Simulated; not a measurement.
**SiAu3: a trial structure relaxed**

Where does SiAu3 go from the start given, TiAl3 (D0_22) type (I4/mmm, No. 139)?

Program: an electronic-structure code. Level of theory: DFT PBE, scalar-relativistic, plane waves, PAW. These are calculated values, not measurements.

## Step 1: The starting structure

It takes space group I4/mmm (No. 139, tetragonal). The conventional cell has a = 3.994 Å, b = 3.994 Å, c = 8.922 Å, α = 90.00°, β = 90.00°, γ = 90.00°. Around Si (site symmetry 4/mmm) lie 12 Au at 2.82 to 2.99 Å. Around Au (site symmetry 4/mmm) lie 4 Si at 2.82 Å and 8 Au at 2.99 Å. Au (site symmetry -4m2) is surrounded by 8 Au at 2.82 to 2.99 Å and 4 Si at 2.99 Å.

As a file:

```
Si Au
1.0
    -1.99708    1.99708    4.46101
     1.99708   -1.99708    4.46101
     1.99708    1.99708   -4.46101
Si Au
1 3
Direct
  0.00000 0.00000 0.00000
  0.50000 0.50000 0.00000
  0.25000 0.75000 0.50000
  0.75000 0.25000 0.50000
```

## Step 2: A first look at the start

Contents of input.yaml:

```yaml
crystal:
  lattice:
    - [-1.9970803999, 1.9970803999, 4.4610107635]
    - [1.9970803999, -1.9970803999, 4.4610107635]
    - [1.9970803999, 1.9970803999, -4.4610107635]
  atoms:
    - { symbol: Si, position: [0.0, 0.0, 0.0] }
    - { symbol: Au, position: [0.5, 0.5, 0.0] }
    - { symbol: Au, position: [0.25, 0.75, 0.5] }
    - { symbol: Au, position: [0.75, 0.25, 0.5] }
basis:
  ecutwfc: 420
kpoints:
  mp_grid: { grid: [6, 6, 6] }
hamiltonian:
  xc: pbe
scf:
  occupations: { method: gaussian, width: 0.1 }
  lower_state_search: "off"
output:
  forces: true
  stress: true
  eigenvalues: true
```

Command:

```
dft run input.yaml --threads 1 --pin off --max-ram 2560MiB --backend cpu --events-out ev --progress --plain --runs-dir out
```

Output, shortened:

```text
Warning: RAYON_NUM_THREADS=1 ignored (pool sized by the plan → 1); use --threads N
[...]
Pseudopotentials: kind: paw
Pseudopotential: Si, paw, valence charge 4, recommended cutoff 420 eV (normal), Si.paw
Pseudopotential: Au, paw, valence charge 19, recommended cutoff 420 eV (normal), Au.paw
Functional definition: PBE
[...]
Crystal: 4 atoms, lattice volume = 71.168 Å³
Basis set: ecut = 420 eV, 1371 PW (Γ), exchange–correlation on 72×72×72 points (8 copies of the dense FFT grid, shifted against one another)
Bands: 37, of which v1, the nominal top of the filled ones, is band 31 counted from 1 (30 counted from 0)
Symmetry: 16 space group operations
Space group: I4/mmm (ITA 139), of the structure as read, at distance tolerance 4.1e-5 Å
[...]
SCF converged after 7 iterations
Free energy (F): -40083.124860 eV
[...]
E sigma→0 (E₀):  -40083.120477 eV
Entropy (-TS):   -0.008765 eV (-2.191 meV/atom)
Fermi energy:    16.980608 eV
[...]
--- Forces (eV/Å), atoms counted from 1 ---
  atom   1  Si    -0.00000000     0.00000000    -0.00000000
  atom   2  Au     0.00000000     0.00000000     0.00000000
  atom   3  Au     0.00000000     0.00000000     0.00000000
  atom   4  Au     0.00000000     0.00000000     0.00000000
[...]
--- Stress (GPa, compression-positive) ---
       -0.858848       0.000000       0.000000
        0.000000      -0.858848       0.000000
        0.000000       0.000000      -5.334265
  P = ⅓ Tr σ = -2.3507 GPa (-23.507 kbar)
--- Band table (eV; the first three rows and the last of 30) ---
[...]
```

Run time: 3.7 s. Hardware: 1 thread of Arm Neoverse V2, shared host; peak memory 0.36 GiB.

From the probe: pressure -2.4 GPa, largest force 0.00 eV/Å, gap on this mesh none (metal). By this gap the next run takes a mesh of 16×16×16.

(Part 1 of 3 ends here.)
